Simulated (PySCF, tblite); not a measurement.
# C₃H₁₀BrNSi₂: geometry, infrared bands and NMR shifts

What infrared bands and NMR shifts should C₃H₁₀BrNSi₂ (`CN[Si@H]([SiH3])/C=C\Br`) show?

Computed with tblite 0.8.0 and PySCF 2.14.0, with density-fitted response routines of our own, on a single molecule in the gas phase. Atoms count from 0, in the outputs and in this text.

## Step 1: Starting geometry

17 atoms, charge 0, multiplicity 1; geometry from: force field or distance geometry start.

Bonds of the start (Å): C0–N1 1.46, N1–Si2 1.72, Si2–Si3 2.32, Si2–C4 1.83, C4–C5 1.34, C5–Br6 1.86, C0–H7 1.09, C0–H8 1.09, C0–H9 1.11, N1–H10 1.01, Si2–H11 1.49, Si3–H12 1.48, Si3–H13 1.49, Si3–H14 1.50, C4–H15 1.09, C5–H16 1.09.

## Step 2: Optimising the geometry with GFN2-xTB

What the job is given:

```
{"job": {"kind": "relax", "xc": "GFN2-xTB", "basis": "xTB"}, "charge": 0, "multiplicity": 1}
C     -1.821300    -1.943400    -0.217900
N     -1.389400    -0.661700     0.321600
Si    -0.020700     0.212400    -0.237700
Si     1.978000    -0.958000    -0.241700
C      0.111400     1.702900     0.823800
C      0.608300     2.910500     0.525300
Br     1.352100     3.489700    -1.077100
H     -2.121500    -1.839800    -1.262500
H     -1.048200    -2.711700    -0.136000
H     -2.702200    -2.298400     0.351400
H     -2.184700    -0.033500     0.333800
H     -0.402000     0.601500    -1.620500
H      3.076100    -0.146700    -0.800300
H      1.851500    -2.212200    -1.042800
H      2.355600    -1.340500     1.157400
H     -0.275000     1.542300     1.830800
H      0.625000     3.698600     1.282500
```

The run is started by

```bash
> OMP_NUM_THREADS=1 python probes_run.py task.json out
```

This one command runs all jobs of the session in turn.

The program printed:

```text
step      E/eV     max force
  0    -597.15906    1.805
  1    -597.24363    1.049
  2    -597.28232    0.581
  3    -597.30633    0.435
  4    -597.32638    0.318
  5    -597.33829    0.313
  6    -597.35983    0.438
  7    -597.37630    0.356
  8    -597.38922    0.288
  9    -597.39730    0.243
 10    -597.40405    0.173
 11    -597.40898    0.199
 12    -597.41204    0.130
 13    -597.41399    0.129
 14    -597.41579    0.105
 15    -597.41768    0.122
 16    -597.41923    0.111
 17    -597.42032    0.086
 18    -597.42128    0.090
 19    -597.42243    0.112
 20    -597.42373    0.104
 21    -597.42491    0.093
 22    -597.42599    0.094
 23    -597.42728    0.113
 24    -597.42903    0.165
 25    -597.43121    0.171
 26    -597.43344    0.123
 27    -597.43536    0.112
 28    -597.43729    0.144
 29    -597.43966    0.180
 30    -597.44205    0.153
 31    -597.44412    0.138
 32    -597.44621    0.122
 33    -597.44885    0.165
 34    -597.45182    0.189
 35    -597.45436    0.139
 36    -597.45594    0.096
 37    -597.45694    0.103
 38    -597.45791    0.139
 39    -597.45890    0.123
 40    -597.45970    0.061
 41    -597.46027    0.056
 42    -597.46068    0.069
 43    -597.46153    0.090
 44    -597.46245    0.078
 45    -597.46321    0.070
 46    -597.46383    0.073
 47    -597.46451    0.071
 48    -597.46536    0.085
 49    -597.46617    0.070
 50    -597.46677    0.056
 51    -597.46722    0.047
 52    -597.46764    0.050
 53    -597.46811    0.053
 54    -597.46861    0.057
 55    -597.46902    0.050
 56    -597.46938    0.046
 57    -597.46972    0.055
 58    -597.47019    0.056
 59    -597.47069    0.062
 60    -597.47133    0.067
 61    -597.47180    0.067
 62    -597.47210    0.047
 63    -597.47232    0.033
 64    -597.47255    0.033
 65    -597.47274    0.034
 66    -597.47288    0.039
 67    -597.47300    0.032
 68    -597.47315    0.027
 69    -597.47331    0.033
 70    -597.47343    0.028
 71    -597.47350    0.024
 72    -597.47359    0.035
 73    -597.47371    0.040
 74    -597.47387    0.034
 75    -597.47398    0.021
 76    -597.47405    0.016
 77    -597.47409    0.017
 78    -597.47417    0.021
 79    -597.47427    0.026
 80    -597.47438    0.024
 81    -597.47444    0.018
 82    -597.47448    0.014
 83    -597.47452    0.013
 84    -597.47456    0.012
 85    -597.47458    0.010
```

Relaxation path: (not every step is listed)

| step | energy from step 0 (eV) | largest force (eV/Å) |
| --- | --- | --- |
| 0 | 0.0000 | 1.8053 |
| 1 | -0.0846 | 1.0487 |
| 2 | -0.1233 | 0.5811 |
| 3 | -0.1473 | 0.4347 |
| 4 | -0.1673 | 0.3175 |
| 5 | -0.1792 | 0.3131 |
| 6 | -0.2008 | 0.4384 |
| 7 | -0.2172 | 0.3561 |
| 8 | -0.2302 | 0.2884 |
| 15 | -0.2586 | 0.1216 |
| 22 | -0.2669 | 0.0941 |
| 29 | -0.2806 | 0.1798 |
| 36 | -0.2969 | 0.0962 |
| 43 | -0.3025 | 0.0901 |
| 50 | -0.3077 | 0.0561 |
| 57 | -0.3107 | 0.0547 |
| 64 | -0.3135 | 0.0327 |
| 71 | -0.3144 | 0.0244 |
| 78 | -0.3151 | 0.0209 |
| 80 | -0.3153 | 0.0242 |
| 81 | -0.3154 | 0.0176 |
| 82 | -0.3154 | 0.0137 |
| 83 | -0.3155 | 0.0132 |
| 84 | -0.3155 | 0.0118 |
| 85 | -0.3155 | 0.0095 |

Distances of close pairs at the start and the end, largest changes first:

| bond | before (Å) | after (Å) | change (Å) |
| --- | --- | --- | --- |
| Si2–C4 | 1.835 | 1.888 | +0.054 |
| C5–Br6 | 1.859 | 1.897 | +0.038 |
| Si3–H14 | 1.499 | 1.468 | -0.031 |
| Si3–H13 | 1.494 | 1.468 | -0.025 |
| C4–C5 | 1.340 | 1.318 | -0.021 |
| C0–N1 | 1.456 | 1.441 | -0.016 |
| C0–H9 | 1.107 | 1.092 | -0.015 |
| C5–H16 | 1.093 | 1.080 | -0.013 |

The next job starts from the end point, and lists it.

## Step 3: Harmonic vibrations with GFN2-xTB

What the job is given:

```
{"job": {"kind": "ir", "xc": "GFN2-xTB", "basis": "xTB"}, "charge": 0, "multiplicity": 1}
C     -1.710991    -1.953187    -0.183204
N     -1.380770    -0.631634     0.285436
Si    -0.097678     0.300995    -0.391253
Si     1.857584    -0.940346    -0.280607
C     -0.101895     1.792853     0.766404
C      0.654850     2.859070     0.597824
Br     1.828543     3.051087    -0.880478
H     -2.344919    -1.936427    -1.077084
H     -0.791063    -2.478571    -0.430651
H     -2.232199    -2.511624     0.596913
H     -2.206428    -0.144228     0.602597
H     -0.408218     0.834285    -1.740030
H      3.029664    -0.175349    -0.705710
H      1.793835    -2.127789    -1.142161
H      2.137759    -1.430698     1.074236
H     -0.728498     1.784142     1.648353
H      0.693424     3.719452     1.249503
```

The program printed:

```text
mode    cm-1     km/mol
  1     -37.1      0.05
  2      44.7      0.88
  3      69.2      0.74
  4      97.0      0.72
  5     114.5      1.78
  6     131.3      0.97
  7     142.3      0.54
  8     190.1      5.13
  9     307.3      6.46
 10     320.5     12.93
 11     422.8      7.18
 12     445.0     27.38
 13     460.2     23.31
 14     468.6     13.92
 15     521.7     79.41
 16     595.2      5.79
 17     638.6    250.17
 18     688.5    134.84
 19     708.2    201.04
 20     755.0     18.92
 21     789.9    381.17
 22     804.9     41.26
 23     812.8    123.34
 24     815.7    241.05
 25     887.9      0.04
 26    1064.0     27.83
 27    1112.2      3.36
 28    1143.4      8.15
 29    1164.1     89.03
 30    1263.6     40.25
 31    1361.6     64.20
 32    1425.8      0.74
 33    1492.7      1.57
 34    1505.8      1.77
 35    1638.7     99.07
 36    2064.2    253.49
 37    2209.2    363.03
 38    2217.4    270.57
 39    2264.3    258.21
 40    2905.7     68.45
 41    2974.0     54.58
 42    3027.7     30.09
 43    3039.2      7.86
 44    3055.8     26.82
 45    3425.2      3.02
```

The strongest bands and the atoms that carry them (share of the mass-weighted mode):

| cm⁻¹ | km/mol | atoms |
| --- | --- | --- |
| 639 | 250.2 | H11 72 % |
| 708 | 201.0 | H11 31 %, H16 25 %, H15 22 % |
| 790 | 381.2 | H14 30 %, H13 22 %, H12 21 % |
| 816 | 241.1 | H13 30 %, H14 17 %, Si2 17 %, N1 14 % |
| 2064 | 253.5 | H11 97 % |
| 2209 | 363.0 | H13 93 % |
| 2217 | 270.6 | H14 93 % |
| 2264 | 258.2 | H12 97 % |

## Step 4: Nuclear shieldings: PBE0/pcSseg-1

Settings changed since step 3:

```diff
@@ -1,2 +1,2 @@
-{"job": {"kind": "ir", "xc": "GFN2-xTB", "basis": "xTB"}, "charge": 0, "multiplicity": 1}
+{"job": {"kind": "nmr", "xc": "PBE0", "basis": "pcSseg-1"}, "charge": 0, "multiplicity": 1}
 C     -1.710991    -1.953187    -0.183204
```

Method: GIAO PBE0/pcSseg-1 NMR shielding, non-relativistic, gas phase.

The program printed:

```text
coarse grid: 65536 points
cycle   1  E = -3327.0855551699  dE = -6.650e-01  |g| = 8.169e-01  |ddm| = 3.812e+00
cycle   2  E = -3327.0416642536  dE =  4.389e-02  |g| = 7.226e-01  |ddm| = 1.080e+00
cycle   3  E = -3327.1253890372  dE = -8.372e-02  |g| = 2.690e-01  |ddm| = 9.457e-01
cycle   4  E = -3327.1427045556  dE = -1.732e-02  |g| = 6.036e-02  |ddm| = 2.968e-01
cycle   5  E = -3327.1433896209  dE = -6.851e-04  |g| = 2.066e-02  |ddm| = 5.977e-02
cycle   6  E = -3327.1434937485  dE = -1.041e-04  |g| = 3.761e-03  |ddm| = 2.228e-02
cycle   7  E = -3327.1434965382  dE = -2.790e-06  |g| = 1.050e-03  |ddm| = 3.636e-03
final grid: 135264 points
cycle   8  E = -3327.1434652450  dE = -3.607e-08  |g| = 1.212e-03  |ddm| = 3.673e-03
cycle   9  E = -3327.1434650593  dE =  1.857e-07  |g| = 1.510e-03  |ddm| = 2.433e-03
cycle  10  E = -3327.1434656015  dE = -5.422e-07  |g| = 1.901e-04  |ddm| = 1.366e-03
cycle  11  E = -3327.1434656102  dE = -8.776e-09  |g| = 3.228e-05  |ddm| = 1.803e-04
cycle  12  E = -3327.1434656105  dE = -2.315e-10  |g| = 9.250e-06  |ddm| = 3.454e-05
converged SCF energy = -3327.1434656105

GIAO shielding tensors (ppm)
atom      isotropic    diamagn.    paramagn.     s11        s22        s33       span
  0 C      153.385     242.356     -88.970    131.165    143.340    185.650     54.486
  1 N      251.052     323.387     -72.335    213.065    244.517    295.574     82.509
  2 Si     385.221     880.731    -495.510    326.017    380.160    449.485    123.468
  3 Si     473.228     880.651    -407.423    456.395    477.156    486.132     29.737
  4 C       42.561     261.289    -218.728    -68.248     53.881    142.052    210.300
  5 C       38.854     248.701    -209.846    -76.467     72.292    120.738    197.205
  6 Br    2010.556    3125.093   -1114.537   1451.574   1852.672   2727.423   1275.849
  7 H       28.764      27.593       1.172     23.659     26.463     36.172     12.513
  8 H       29.144      29.511      -0.367     24.070     29.449     33.913      9.844
  9 H       28.695      27.525       1.170     23.554     26.405     36.126     12.571
 10 H       31.943      33.693      -1.751     21.472     32.151     42.205     20.733
 11 H       25.891      29.644      -3.753     21.526     26.292     29.854      8.328
 12 H       28.033      29.166      -1.133     23.380     28.124     32.594      9.215
 13 H       28.116      29.341      -1.225     24.611     26.273     33.465      8.855
 14 H       28.332      29.529      -1.197     25.375     25.679     33.940      8.565
 15 H       25.317      32.180      -6.863     23.320     24.301     28.329      5.010
 16 H       24.658      28.238      -3.580     19.548     26.046     28.379      8.831
```

Run time: 23 s. Hardware: 1 thread of AMD EPYC 9R45, shared host; peak memory 0.87 GiB.

Shifts follow as δ = σ(reference) − σ, with reference shieldings (ppm) from runs at the same level and on the same kind of geometry: 1H TMS 31.72, 13C TMS 186.9, 29Si TMS 349.2, 15N NH3 267.7, 79Br HBr 2622. The references are single molecules in the gas phase, so shifts against H2O, NH3, PH3, H3PO4 or CFCl3 are not on the usual liquid scales and can be off by tens of ppm. Atoms listed in one row are averaged.

| atoms | environment | σ (ppm) | δ (ppm) | δ scaled to CDCl3 |
| --- | --- | --- | --- | --- |
| C5 | alkene CH | 38.9 | 148.1 | 127.8 |
| C4 | alkene CH | 42.6 | 144.4 | 139.0 |
| C0 | methyl carbon bonded to N | 153.4 | 33.5 | 30.8 |
| H16 | hydrogen on an alkene CH | 24.66 | 7.06 | 6.76 |
| H15 | hydrogen on an alkene CH | 25.32 | 6.40 | 6.14 |
| H11 | hydrogen on a silicon bonded to C, N, Si | 25.89 | 5.83 | – |
| H12, H13, H14 | hydrogen on a silicon bonded to Si | 28.16 | 3.56 | – |
| H7, H8, H9 | hydrogen on a methyl carbon bonded to N | 28.87 | 2.85 | 2.79 |
| H10 | hydrogen on a nitrogen bonded to C, Si | 31.94 | -0.23 | – |
| N1 | nitrogen bonded to C, Si, H | 251.1 | 16.7 | – |
| Si2 | silicon bonded to C, N, Si, H | 385.2 | -36.1 | – |
| Si3 | silicon bonded to Si, 3 H | 473.2 | -124.1 | – |
| Br6 | bromine bonded to C | 2011 | 611 | – |

The scaled column applies a straight-line fit of computed shieldings to shifts measured in CDCl3, with any fitted terms for Cl, Br or S neighbours (root-mean-square error 0.16 ppm for H, 1.9 ppm for C).

Charges from the same density, by scheme (e):

| atoms | Mulliken | IAO | Hirshfeld | ESP fit |
| --- | --- | --- | --- | --- |
| C0 | -0.09 | -0.29 | -0.07 | -0.03 |
| N1 | -0.70 | -0.67 | -0.25 | -0.74 |
| Si2 | 0.68 | 0.75 | 0.28 | 0.55 |
| Si3 | 0.17 | 0.26 | 0.20 | 0.13 |
| C4 | -0.40 | -0.43 | -0.15 | -0.25 |
| C5 | -0.09 | -0.19 | -0.04 | -0.26 |
| Br6 | -0.13 | 0.01 | 0.01 | -0.04 |

Mayer bond orders: C0–N1 0.98, N1–Si2 0.98, Si2–Si3 0.90, Si2–C4 0.83, C4–C5 1.89, C5–Br6 1.04.

## Step 5: Outcome

| quantity | value |
| --- | --- |
| strongest single infrared mode (GFN2-xTB) | 790 cm⁻¹, 381 km/mol |
| zero-point energy (GFN2-xTB) | 73.7 kcal/mol |
| 13C shifts against TMS (PBE0/pcSseg-1) | 148.1, 144.4, 33.5 ppm |
| 1H shifts against TMS (PBE0/pcSseg-1, means over atoms taken as alike) | 7.06, 6.40, 5.83, 3.56, 2.85, -0.23 ppm |
| 15N shifts against NH3 (PBE0/pcSseg-1) | 16.7 ppm |
| 29Si shifts against TMS (PBE0/pcSseg-1) | -36.1, -124.1 ppm |
| 79Br shifts against HBr (PBE0/pcSseg-1) | 611 ppm |

What this shows: Relaxing lowered the energy by 0.316 eV in 85 steps; the close pair that moved most is Si2–C4, from 1.835 to 1.888 Å. The lowest mode is imaginary (37i cm⁻¹), so the xTB geometry is not a minimum. The strongest single mode, at 790 cm⁻¹, has its largest shares on H14, H13 and H12 (the list is cut at 3 atoms). GFN2-xTB is a fitted tight-binding method: band positions and strengths are rough. Its intensities can rank the bands wrongly. C5 stands next to heavy halogen, whose spin-orbit shielding this run leaves out, so the computed shift lies too far downfield, most of all for carbon beside Br or I. At PBE0/pcSseg-1: The largest span, 1276 ppm, is at Br6, where the paramagnetic term is -1115 ppm. Spin-orbit coupling is left out, which matters for shieldings and couplings at and beside the heavy atoms.
